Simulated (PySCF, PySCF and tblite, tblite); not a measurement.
# C₆H₉FO₂: conformers and averaged spectra, part 4 of 4

PySCF and tblite. Atoms count from 0.

### 18 Shieldings, conformer 1: LC-wPBE/pcSseg-1 in dimethylsulfoxide

Job settings and geometry (Å):

```
{"job": {"xc": "LC-wPBE", "basis": "pcSseg-1", "solvent": "dimethylsulfoxide", "kind": "nmr", "pop": false}, "charge": 0, "multiplicity": 1}
C      1.707374     0.757196    -0.467856
C      1.307105    -0.714315    -0.398875
C     -0.145881    -0.900993     0.036927
F     -0.430392    -2.243454    -0.037366
C     -0.507976    -0.393638     1.436073
O     -1.152865     0.857217     1.246376
C     -1.798933     0.906262    -0.007227
C     -1.113351    -0.126563    -0.876069
O     -1.278160    -0.294963    -2.046569
H      1.531809     1.253717     0.486689
H      1.134042     1.273769    -1.237926
H      2.766257     0.838096    -0.711495
H      1.951028    -1.251458     0.303115
H      1.414705    -1.178057    -1.383425
H     -1.185574    -1.115087     1.916180
H      0.361409    -0.228076     2.078321
H     -2.866829     0.654156     0.078411
H     -1.702526     1.912505    -0.426942
```

The log of the run:

```text
coarse grid: 15360 points
cycle   1  E = -483.6521372090  dE =  1.885e+00  |g| = 1.142e+00  |ddm| = 3.703e+00
cycle   2  E = -483.5269503616  dE =  1.252e-01  |g| = 1.509e+00  |ddm| = 1.590e+00
cycle   3  E = -483.8986658010  dE = -3.717e-01  |g| = 9.356e-02  |ddm| = 9.406e-01
cycle   4  E = -483.8999477812  dE = -1.282e-03  |g| = 6.924e-02  |ddm| = 9.608e-02
cycle   5  E = -483.9007439085  dE = -7.961e-04  |g| = 1.038e-02  |ddm| = 5.091e-02
cycle   6  E = -483.9007847274  dE = -4.082e-05  |g| = 3.373e-03  |ddm| = 1.757e-02
cycle   7  E = -483.9007897930  dE = -5.066e-06  |g| = 1.293e-03  |ddm| = 6.782e-03
final grid: 149616 points
cycle   8  E = -484.0024321128  dE = -7.358e-05  |g| = 1.165e-02  |ddm| = 3.496e-02
cycle   9  E = -484.0024281459  dE =  3.967e-06  |g| = 1.316e-02  |ddm| = 1.475e-02
cycle  10  E = -484.0024532229  dE = -2.508e-05  |g| = 8.430e-04  |ddm| = 6.682e-03
cycle  11  E = -484.0024533663  dE = -1.434e-07  |g| = 5.074e-04  |ddm| = 7.842e-04
cycle  12  E = -484.0024527892  dE =  5.771e-07  |g| = 1.294e-04  |ddm| = 5.631e-04
cycle  13  E = -484.0024527945  dE = -5.307e-09  |g| = 4.115e-05  |ddm| = 1.332e-04
cycle  14  E = -484.0024527962  dE = -1.701e-09  |g| = 1.333e-05  |ddm| = 1.330e-04
cycle  15  E = -484.0024527964  dE = -2.547e-10  |g| = 6.425e-06  |ddm| = 5.101e-05
converged SCF energy = -484.0024527964

GIAO shielding tensors (ppm)
atom      isotropic    diamagn.    paramagn.     s11        s22        s33       span
  0 C      182.786     250.382     -67.597    177.888    178.944    191.525     13.638
  1 C      159.275     247.623     -88.348    146.019    155.140    176.667     30.648
  2 C       93.535     249.254    -155.719     59.485     88.222    132.899     73.414
  3 F      373.182     474.431    -101.249    329.987    369.963    419.598     89.611
  4 C      111.470     246.072    -134.602     78.755    101.319    154.336     75.581
  5 O      335.638     398.311     -62.674    267.623    344.841    394.449    126.825
  6 C      114.199     248.736    -134.537     96.880    106.547    139.172     42.292
  7 C      -40.856     253.015    -293.871   -110.146    -86.684     74.263    184.409
  8 O     -281.698     400.891    -682.588   -896.771   -362.466    414.144   1310.915
  9 H       30.632      31.468      -0.836     25.542     30.561     35.792     10.251
 10 H       31.061      31.485      -0.423     26.565     30.091     36.527      9.962
 11 H       30.418      28.439       1.979     25.531     27.021     38.702     13.171
 12 H       29.658      30.577      -0.919     25.835     27.997     35.143      9.308
 13 H       29.569      31.049      -1.480     25.387     28.061     35.258      9.870
 14 H       27.052      29.343      -2.290     22.449     27.161     31.546      9.097
 15 H       26.838      30.005      -3.166     24.190     26.532     29.794      5.604
 16 H       27.120      27.209      -0.089     22.748     25.938     32.675      9.927
 17 H       27.296      28.537      -1.240     24.038     25.685     32.165      8.127
```

It took 37 s on 1 thread of Arm Neoverse V1, shared host; peak memory 1.1 GiB.

This run: HOMO -10.13 eV, LUMO 1.17 eV; dipole 2.73 D.

### 19 Shieldings, conformer 2: LC-wPBE/pcSseg-1 in dimethylsulfoxide

Job settings and geometry (Å):

```
{"job": {"xc": "LC-wPBE", "basis": "pcSseg-1", "solvent": "dimethylsulfoxide", "kind": "nmr", "pop": false}, "charge": 0, "multiplicity": 1}
C      2.296371     0.446165    -0.333128
C      1.140286     0.093114     0.600647
C     -0.015761    -0.572113    -0.149459
F      0.473171    -1.669001    -0.816336
C     -1.187039    -1.009276     0.738616
O     -2.182747    -0.007492     0.602251
C     -2.087189     0.635422    -0.649373
C     -0.682009     0.384993    -1.151699
O     -0.189504     0.856982    -2.132718
H      2.640460    -0.445740    -0.855792
H      3.123294     0.854904     0.247103
H      1.987550     1.184157    -1.072302
H      0.759578     0.989303     1.098770
H      1.487769    -0.602474     1.370625
H     -1.560323    -1.984235     0.391642
H     -0.923262    -1.076586     1.798211
H     -2.807273     0.222289    -1.371813
H     -2.282131     1.705904    -0.526284
```

The log of the run:

```text
coarse grid: 15360 points
cycle   1  E = -483.6513485696  dE =  1.881e+00  |g| = 1.140e+00  |ddm| = 3.706e+00
cycle   2  E = -483.5307291462  dE =  1.206e-01  |g| = 1.498e+00  |ddm| = 1.539e+00
cycle   3  E = -483.8974182751  dE = -3.667e-01  |g| = 9.321e-02  |ddm| = 9.078e-01
cycle   4  E = -483.8986919230  dE = -1.274e-03  |g| = 6.907e-02  |ddm| = 9.485e-02
cycle   5  E = -483.8994876246  dE = -7.957e-04  |g| = 1.019e-02  |ddm| = 4.992e-02
cycle   6  E = -483.8995272040  dE = -3.958e-05  |g| = 3.344e-03  |ddm| = 1.748e-02
cycle   7  E = -483.8995322625  dE = -5.059e-06  |g| = 1.303e-03  |ddm| = 6.731e-03
final grid: 149616 points
cycle   8  E = -484.0015183607  dE = -6.797e-05  |g| = 1.137e-02  |ddm| = 3.428e-02
cycle   9  E = -484.0015140370  dE =  4.324e-06  |g| = 1.286e-02  |ddm| = 1.401e-02
cycle  10  E = -484.0015376365  dE = -2.360e-05  |g| = 8.327e-04  |ddm| = 6.304e-03
cycle  11  E = -484.0015377955  dE = -1.590e-07  |g| = 4.811e-04  |ddm| = 7.545e-04
cycle  12  E = -484.0015378154  dE = -1.989e-08  |g| = 1.317e-04  |ddm| = 5.550e-04
cycle  13  E = -484.0015378213  dE = -5.898e-09  |g| = 4.223e-05  |ddm| = 1.382e-04
cycle  14  E = -484.0015378234  dE = -2.109e-09  |g| = 1.413e-05  |ddm| = 1.472e-04
cycle  15  E = -484.0015378238  dE = -3.337e-10  |g| = 7.379e-06  |ddm| = 4.891e-05
converged SCF energy = -484.0015378238

GIAO shielding tensors (ppm)
atom      isotropic    diamagn.    paramagn.     s11        s22        s33       span
  0 C      183.054     246.963     -63.909    176.498    181.922    190.742     14.245
  1 C      159.594     248.948     -89.354    143.203    160.399    175.180     31.977
  2 C       95.534     250.023    -154.489     58.689     90.134    137.779     79.090
  3 F      391.839     476.574     -84.735    357.418    393.175    424.925     67.507
  4 C      109.284     245.234    -135.950     78.096     99.130    150.624     72.528
  5 O      340.933     397.692     -56.758    264.322    359.223    399.255    134.933
  6 C      114.417     248.970    -134.553     94.866    105.987    142.397     47.532
  7 C      -38.906     252.684    -291.590   -107.035    -82.792     73.110    180.145
  8 O     -286.655     401.437    -688.092   -904.642   -357.298    401.977   1306.619
  9 H       30.361      30.040       0.321     25.488     29.463     36.132     10.644
 10 H       30.653      28.079       2.574     25.511     27.857     38.592     13.081
 11 H       30.219      30.750      -0.531     24.468     29.637     36.554     12.087
 12 H       29.838      32.039      -2.201     24.890     29.925     34.698      9.808
 13 H       29.568      31.465      -1.897     24.123     29.292     35.289     11.166
 14 H       27.037      29.633      -2.596     22.611     27.477     31.024      8.413
 15 H       27.009      29.662      -2.653     23.632     27.259     30.135      6.503
 16 H       27.133      27.248      -0.115     22.902     26.055     32.443      9.541
 17 H       27.185      28.158      -0.973     23.586     25.863     32.106      8.521
```

Wall time 37 s (1 thread of Arm Neoverse V1, shared host); peak memory 1.1 GiB.

In short: HOMO -10.07 eV, LUMO 1.24 eV; dipole 2.63 D.

### 20 Shieldings, conformer 3: LC-wPBE/pcSseg-1 in dimethylsulfoxide

Job settings and geometry (Å):

```
{"job": {"xc": "LC-wPBE", "basis": "pcSseg-1", "solvent": "dimethylsulfoxide", "kind": "nmr", "pop": false}, "charge": 0, "multiplicity": 1}
C      2.388363     0.013590     0.298957
C      1.039858     0.712251     0.458159
C     -0.024140     0.122944    -0.466460
F      0.446658     0.188172    -1.757842
C     -0.480439    -1.310593    -0.177778
O     -1.766252    -1.217085     0.419353
C     -2.411208    -0.010057     0.081606
C     -1.326434     0.938886    -0.373197
O     -1.444073     2.106817    -0.592043
H      2.708555     0.050083    -0.742005
H      2.328926    -1.029999     0.609906
H      3.135416     0.515759     0.912964
H      1.141673     1.772121     0.206736
H      0.687087     0.638763     1.490551
H     -0.531053    -1.870408    -1.123031
H      0.171757    -1.840722     0.522829
H     -3.132193    -0.152703    -0.737724
H     -2.941261     0.378499     0.957362
```

The log of the run:

```text
coarse grid: 15360 points
cycle   1  E = -483.6522150223  dE =  1.876e+00  |g| = 1.141e+00  |ddm| = 3.709e+00
cycle   2  E = -483.5319927181  dE =  1.202e-01  |g| = 1.498e+00  |ddm| = 1.597e+00
cycle   3  E = -483.8983592229  dE = -3.664e-01  |g| = 9.230e-02  |ddm| = 9.435e-01
cycle   4  E = -483.8996103119  dE = -1.251e-03  |g| = 6.894e-02  |ddm| = 9.561e-02
cycle   5  E = -483.9004014219  dE = -7.911e-04  |g| = 1.015e-02  |ddm| = 5.092e-02
cycle   6  E = -483.9004421541  dE = -4.073e-05  |g| = 3.282e-03  |ddm| = 1.779e-02
cycle   7  E = -483.9004471962  dE = -5.042e-06  |g| = 1.285e-03  |ddm| = 6.940e-03
final grid: 149616 points
cycle   8  E = -484.0017694477  dE = -6.914e-05  |g| = 1.117e-02  |ddm| = 3.489e-02
cycle   9  E = -484.0017651629  dE =  4.285e-06  |g| = 1.253e-02  |ddm| = 1.387e-02
cycle  10  E = -484.0017881251  dE = -2.296e-05  |g| = 7.950e-04  |ddm| = 6.185e-03
cycle  11  E = -484.0017882592  dE = -1.341e-07  |g| = 4.716e-04  |ddm| = 7.532e-04
cycle  12  E = -484.0017883328  dE = -7.353e-08  |g| = 1.319e-04  |ddm| = 5.612e-04
cycle  13  E = -484.0017883386  dE = -5.883e-09  |g| = 4.389e-05  |ddm| = 1.415e-04
cycle  14  E = -484.0017883417  dE = -3.026e-09  |g| = 1.495e-05  |ddm| = 1.536e-04
cycle  15  E = -484.0017883420  dE = -3.846e-10  |g| = 7.258e-06  |ddm| = 5.476e-05
converged SCF energy = -484.0017883420

GIAO shielding tensors (ppm)
atom      isotropic    diamagn.    paramagn.     s11        s22        s33       span
  0 C      182.717     246.303     -63.586    174.217    181.409    192.525     18.307
  1 C      161.260     249.254     -87.994    151.980    155.975    175.826     23.845
  2 C       94.249     249.917    -155.668     62.501     91.903    128.343     65.842
  3 F      383.337     477.369     -94.032    329.126    400.410    420.473     91.347
  4 C      112.715     246.466    -133.751     80.235    101.978    155.932     75.696
  5 O      342.782     397.761     -54.979    264.258    356.500    407.588    143.331
  6 C      115.342     248.626    -133.284     96.334    107.296    142.397     46.063
  7 C      -39.923     251.806    -291.729   -108.565    -82.664     71.460    180.025
  8 O     -271.840     400.445    -672.284   -867.921   -358.738    411.140   1279.062
  9 H       30.407      29.797       0.610     25.186     29.676     36.359     11.173
 10 H       30.537      29.809       0.728     25.187     29.551     36.874     11.687
 11 H       30.417      27.788       2.629     25.443     27.351     38.457     13.013
 12 H       29.656      32.057      -2.401     24.353     29.034     35.581     11.228
 13 H       30.120      32.021      -1.900     25.844     29.020     35.498      9.653
 14 H       27.200      30.160      -2.960     22.611     27.835     31.154      8.543
 15 H       26.723      30.527      -3.804     22.463     27.307     30.400      7.937
 16 H       27.107      26.989       0.117     22.923     25.813     32.584      9.660
 17 H       27.210      27.656      -0.446     23.385     25.842     32.403      9.018
```

It took 37 s on 1 thread of Arm Neoverse V1, shared host; peak memory 1 GiB.

Key values: HOMO -10.16 eV, LUMO 1.21 eV; dipole 2.63 D.

### 21 Boltzmann average: properties at LC-wPBE/pcSseg-1 in dimethylsulfoxide

Job settings and geometry (Å):

```
{"job": {"study": "conf", "smiles": "CC[C@@]1(F)COCC1=O", "search": {"seed": 108, "n_embed": 90, "ff_keep": 18, "window": 3.0, "nmax": 6, "temps": [200, 250, 298.15, 350, 400], "t_ref": 298.15, "order": 0.001}, "level": {"nmr": {"xc": "LC-wPBE", "basis": "pcSseg-1", "solvent": "dimethylsulfoxide"}, "alter": {"geometry": "GFN1-xTB"}, "change": "LC-wPBE/pcSseg-1; solvent dimethylsulfoxide; GFN1-xTB geometries", "top": 4}, "kind": "conf"}, "charge": 0, "multiplicity": 1}
C      1.707374     0.757196    -0.467856
C      1.307105    -0.714315    -0.398875
C     -0.145881    -0.900993     0.036927
F     -0.430392    -2.243454    -0.037366
C     -0.507976    -0.393638     1.436073
O     -1.152865     0.857217     1.246376
C     -1.798933     0.906262    -0.007227
C     -1.113351    -0.126563    -0.876069
O     -1.278160    -0.294963    -2.046569
H      1.531809     1.253717     0.486689
H      1.134042     1.273769    -1.237926
H      2.766257     0.838096    -0.711495
H      1.951028    -1.251458     0.303115
H      1.414705    -1.178057    -1.383425
H     -1.185574    -1.115087     1.916180
H      0.361409    -0.228076     2.078321
H     -2.866829     0.654156     0.078411
H     -1.702526     1.912505    -0.426942
```

The log of the run:

```text
conformer  sym    E(xTB)   E(DFT)   G(298.15 K)  weight  dipole/D
    1     C1      0.000    0.000    0.000   0.6506    2.726
    2     C1      0.432    0.956    0.859   0.1525    2.627
    3     C1      0.592    0.906    0.708   0.1968    2.631

mean shielding (ppm) by class
class atoms           200 K      250 K   298.15 K      350 K      400 K
  0 C  0            182.801    182.808    182.813    182.818    182.821
  1 C  1            159.544    159.642    159.714    159.773    159.815
  2 C  2             93.796     93.901     93.981     94.047     94.097
  3 F  3            376.041    377.172    378.027    378.737    379.267
  4 C  4             111.43    111.404    111.381     111.36    111.343
  5 O  5            336.966    337.473    337.852    338.162    338.391
  6 C  6            114.357    114.415    114.458    114.492    114.517
  7 C  7            -40.573     -40.46    -40.375    -40.304    -40.251
  8 O  8           -280.934   -280.686   -280.514   -280.382   -280.291
  9 H  9,10,11       30.648     30.626      30.61     30.596     30.587
 10 H  12            29.674      29.68     29.685     29.689     29.693
 11 H  13            29.636      29.66     29.677     29.691     29.701
 12 H  14            27.069     27.075     27.079     27.082     27.085
 13 H  15            26.839      26.84     26.842     26.843     26.844
 14 H  16             27.12     27.119     27.119     27.119     27.119
 15 H  17            27.276     27.268     27.262     27.257     27.254
```

Wall time 1.9 min (1 thread of Arm Neoverse V1, shared host). This counts the runs that the step sums up.

Against the first level, at 298 K (shieldings, ppm; largest changes first):

| atoms | mPW1PW91/pcSseg-1 in benzene | LC-wPBE/pcSseg-1 in dimethylsulfoxide | change |
| --- | --- | --- | --- |
| O8 | -298.7 | -280.5 | +18.2 |
| O5 | 321.8 | 337.9 | +16.0 |
| F3 | 372.1 | 378.0 | +6.0 |
| C2 | 88.4 | 94.0 | +5.6 |
| C1 | 154.3 | 159.7 | +5.4 |
| C0 | 177.4 | 182.8 | +5.4 |
| C6 | 110.4 | 114.5 | +4.1 |
| C4 | 107.5 | 111.4 | +3.9 |
| C7 | -36.9 | -40.4 | -3.4 |
| H15 | 27.30 | 26.84 | -0.46 |

Weights: from B3LYP/def2-SVP in benzene energies 1: 21 %, 2: 25 %, 3: 30 %, 4: 16 %, 5: 3 %, 6: 4 %; from LC-wPBE/pcSseg-1 in dimethylsulfoxide energies 1: 65 %, 2: 15 %, 3: 20 % (with a dispersion term where the level has one and the same thermal terms, so they don't follow from the SCF energies alone). Times: 4.4 min and 1.9 min.

### 22 Outcome

What follows sums up all 4 parts.

| quantity | value |
| --- | --- |
| conformers | 6; the first in weight is no. 3 (C1), 30 % at 298 K |
| root-mean-square dipole | 2.30 D |
| averaged 13C shifts (mPW1PW91/pcSseg-1 in benzene) | 223.4, 98.0, 79.0, 76.1, 32.1, 9.0 ppm |
| averaged 1H shifts (mPW1PW91/pcSseg-1 in benzene) | 4.48, 4.46, 4.45, 4.32, 1.98, 1.82, 1.16 ppm |

Conformer 3 leads with 30 % at 298 K, and its share goes from 35 % at 200 K to 27 % at 400 K. Among conformers over 5 %, H13 differs by 1.11 ppm, while the average moves by 0.00 ppm from 200 to 400 K. Between mPW1PW91/pcSseg-1 in benzene and LC-wPBE/pcSseg-1 in dimethylsulfoxide, O8 changes most, by 18.2 ppm of raw shielding (the geometries differ too); the energies behind the two averages rank different conformers first.
